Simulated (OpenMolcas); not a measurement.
# C2H2AlCl (SMILES [Cl][Al]1[CH]=[CH]1): a chain of runs

Wanted: a series of 11 runs (HF/ANO-RCC-MB, CASSCF(4,4)/ANO-RCC-VDZP, SC-NEVPT2(4,4)/ANO-RCC-VDZP, MC-PDFT[tPBE](4,4)/ANO-RCC-VDZP, CASPT2(4,4)/ANO-RCC-VDZP, MC-PDFT[tBLYP](4,4)/ANO-RCC-VDZP) of C2H2AlCl. 

The calculation is run with OpenMolcas 26.06.

## 1. The system as given

C2H2AlCl has 6 atoms, charge 0, and is taken as a singlet. As SMILES, `[Cl][Al]1[CH]=[CH]1`. Geometry: a GFN2-xTB relaxation, a rough one for these elements and not checked as a minimum.

Bond lengths: Cl1–Al2 2.017 Å, Al2–C3 1.922 Å, Al2–C4 1.921 Å, C3–C4 1.392 Å, C3–H5 1.091 Å, C4–H6 1.091 Å. Angles: Cl1–Al2–C3 158.8°, Cl1–Al2–C4 158.7°, C3–Al2–C4 42.5°, Al2–C3–C4 68.7°, Al2–C4–C3 68.8°, Al2–C3–H5 167.6°, C4–C3–H5 123.7°, Al2–C4–H6 167.3°, C3–C4–H6 123.9°.

## 2. The energy at HF/ANO-RCC-MB (DKH2) (run 1)

The input, input.xyz:

```xyz
6

Cl    -1.458840    -2.643610     0.987050
Al    -0.531490    -0.965850     0.360730
C      0.753860     0.139540    -0.544910
C     -0.173080     0.909640     0.152040
H      1.573020     0.560390    -1.130280
H     -0.163460     1.999890     0.175370
```

The input, step1.inp:

```
&GATEWAY
  COORD
  input.xyz
  BASIS
  ANO-RCC-MB
  GROUP
  NoSym

&SEWARD

&SCF
  PRORBITALS
  1 2
```

On the command line:

```bash
export MOLCAS_MEM=1860
pymolcas step1.inp > step1.log
```

What it wrote, shortened:

```text
--- Start Module: gateway ---
[...]
--- Stop Module: gateway /rc=_RC_ALL_IS_WELL_ ---
--- Start Module: seward ---
[...]
      Basis functions           30
--- Stop Module: seward /rc=_RC_ALL_IS_WELL_ ---
[...]
--- Start Module: scf ---
[...]
       Convergence after  10 Iterations
[...]
::    Total SCF energy                               -780.0235655561
[...]
      Total spin, S                                     0.0000000000
[...]
      Total electronic charge=   44.000000
      Total            charge=   -0.000000
[...]
      Dipole Moment (debye):
      Origin of the operator (angstrom)=   -0.6476   -1.1747    0.4385
                   X=  4.5882E-01               Y=  8.2643E-01               Z= -3.0624E-01           Total=  9.9362E-01
      Quadrupole Moment (debye*angstrom):
[...]
--- Stop Module: scf /rc=_RC_ALL_IS_WELL_ ---
[...]
```

Run time: 3.3 s. Hardware: 1 thread of AMD EPYC 7R43 (Zen 3), shared host; peak memory 0.38 GiB.

## 3. The vertical excitations at CASSCF(4,4)/ANO-RCC-VDZP (DKH2, RICD fitting, 6 states averaged) (run 2)

input.xyz is that of step 2.

The input, step2.inp:

```
&GATEWAY
 Coord=input.xyz
 Basis=ANO-RCC-MB
 Group=NoSym

&SEWARD

&RASSCF
 FileOrb=$CurrDir/step1.ScfOrb
 Alter=2
 1 19 22
 1 24 26
 Spin=1
 Nactel=4 0 0
 Inactive=20
 Ras2=4
 CIRoot=6 6 1
 OrbListing=Nothing
>>> COPY $Project.RunFile RUNFIL1
>>> COPY $Project.RasOrb INPORB

&GATEWAY
 Coord=input.xyz
 Basis=ANO-RCC-VDZP
 Group=NoSym
 RICD

&SEWARD
>>> COPY $Project.RunFile RUNFIL2

&EXPBAS

&RASSCF
 FileOrb=$Project.ExpOrb
 Spin=1
 Nactel=4 0 0
 Inactive=20
 Ras2=4
 CIRoot=6 6 1
 OrbListing=Nothing
```

On the command line:

```bash
export MOLCAS_MEM=1860
pymolcas step2.inp > step2.log
```

What it wrote, shortened:

```text
--- Start Module: gateway ---
[...]
--- Stop Module: gateway /rc=_RC_ALL_IS_WELL_ ---
[...]
      Basis functions           30
[...]
      Number of active orbitals                  4
[...]
      Spin quantum number                      0.0
[...]
      Active orbitals                            4
[...]
      Number of CSFs                            20
[...]
      Number of root(s) required                 6
[...]
      Convergence after116 iterations
[...]
      printout of CI-coefficients larger than  0.05 for root  1
      energy=    -780.043073
      conf/sym  1111     Coeff  Weight
             1  2200  -0.97558 0.95176
             4  u2d0   0.08096 0.00655
             6  2020   0.10957 0.01201
            10  udud   0.08123 0.00660
            13  02ud  -0.05966 0.00356
            14  0202   0.08501 0.00723
[...]
      Natural orbitals and occupation numbers for root  1
      sym 1:   1.936258   1.984568   0.065015   0.014159
      Natural orbitals and occupation numbers for root  2
      sym 1:   1.885744   1.093544   0.116866   0.903846
      Natural orbitals and occupation numbers for root  3
      sym 1:   1.386336   1.596492   0.605476   0.411695
[...]
::    RASSCF root number  1 Total energy:   -780.04307255
::    RASSCF root number  2 Total energy:   -779.83591400
[...]
      Basis functions           74
[...]
--- Start Module: expbas ---
[...]
      Convergence after 48 iterations
[...]
      Natural orbitals and occupation numbers for root  3
      sym 1:   1.004401   1.989098   0.010798   0.995703
      Natural orbitals and occupation numbers for root  4
      sym 1:   1.992702   1.003241   0.996748   0.007309
      Natural orbitals and occupation numbers for root  5
      sym 1:   1.012022   1.005010   0.994047   0.988921
      Natural orbitals and occupation numbers for root  6
      sym 1:   0.939353   1.934155   1.061640   0.064852
      ************************************************************************************************************************
      *                                                    Final results                                                     *
[...]
::    RASSCF root number  3 Total energy:   -780.01858909
::    RASSCF root number  4 Total energy:   -779.99924774
::    RASSCF root number  5 Total energy:   -779.86981830
::    RASSCF root number  6 Total energy:   -779.85964940
[...]
      Total electronic charge=   44.000000
      Total            charge=   -0.000000
[...]
```

It took 26 s on 1 thread of AMD EPYC 7R43 (Zen 3), shared host; peak memory 0.38 GiB.

The roots found:

| excited state | energy (eV) |
| --- | --- |
| 1 | 5.006 |
| 2 | 5.950 |
| 3 | 6.476 |
| 4 | 9.998 |
| 5 | 10.275 |

Runs 3 to 4 aren't shown in full; the table further down has their settings and results.

## 4. Energy and forces at CASSCF(4,4)/ANO-RCC-VDZP (DKH2, RICD fitting, root 5, 6 states averaged) (run 5)

input.xyz is that of step 3.

The input, step5.input:

```
&GATEWAY
  Coord = input.xyz
  Basis = ANO-RCC-VDZP
  Group = NoSym
  RICD

&SEWARD

&RASSCF
  FileOrb = $CurrDir/step2.RasOrb
  Spin = 1
  Nactel = 4 0 0
  Inactive = 20
  Ras2 = 4
  CIRoot = 6 6 1
  RlxRoot = 5
  OrbListing = Nothing

&ALASKA
```

On the command line:

```bash
export MOLCAS_MEM=1860
pymolcas step5.input > step5.log
```

What it wrote, shortened:

```text
--- Start Module: gateway ---
[...]
--- Stop Module: gateway /rc=_RC_ALL_IS_WELL_ ---
[...]
      Basis functions           74
[...]
      Number of active orbitals                  4
[...]
      Spin quantum number                      0.0
[...]
      Active orbitals                            4
[...]
      Number of CSFs                            20
[...]
      Number of root(s) required                 6
[...]
      Convergence after  4 iterations
[...]
      printout of CI-coefficients larger than  0.05 for root  1
      energy=    -780.237235
      conf/sym  1111     Coeff  Weight
             1  2200  -0.98006 0.96051
            12  0220   0.17650 0.03115
            15  uudd   0.05109 0.00261
[...]
      Natural orbitals and occupation numbers for root  1
      sym 1:   1.932137   1.989610   0.070182   0.008071
      Natural orbitals and occupation numbers for root  2
      sym 1:   1.911880   1.053935   0.088239   0.945945
      Natural orbitals and occupation numbers for root  3
      sym 1:   1.004401   1.989098   0.010798   0.995702
      Natural orbitals and occupation numbers for root  4
      sym 1:   1.992702   1.003242   0.996747   0.007309
      Natural orbitals and occupation numbers for root  5
      sym 1:   1.012028   1.004995   0.994052   0.988924
      Natural orbitals and occupation numbers for root  6
      sym 1:   0.939380   1.934162   1.061612   0.064845
      ************************************************************************************************************************
      *                                                    Final results                                                     *
[...]
::    RASSCF root number  1 Total energy:   -780.23723533
::    RASSCF root number  2 Total energy:   -780.05326479
::    RASSCF root number  3 Total energy:   -780.01858953
::    RASSCF root number  4 Total energy:   -779.99924735
::    RASSCF root number  5 Total energy:   -779.86981842
::    RASSCF root number  6 Total energy:   -779.85964912
[...]
      Total electronic charge=   44.000000
      Total            charge=   -0.000000
[...]
--- Start Module: mclr ---
[...]
      Dipole Moment (debye):
      Origin of the operator (angstrom)=   -0.6476   -1.1747    0.4385
                   X= -7.2322E-01               Y=  5.0857E+00               Z=  7.6383E-01           Total=  5.1933E+00
      Quadrupole Moment (debye*angstrom):
[...]
--- Stop Module: mclr /rc=_RC_ALL_IS_WELL_ ---
[...]
```

It took 15 s on 1 thread of AMD EPYC 7R43 (Zen 3), shared host; peak memory 0.077 GiB.

The roots found:

| excited state | energy (eV) |
| --- | --- |
| 1 | 5.006 |
| 2 | 5.950 |
| 3 | 6.476 |
| 4 | 9.998 |
| 5 | 10.275 |

Runs 6 to 10 aren't shown in full; the table further down has their settings and results.

(Part 1 of 2 ends here.)
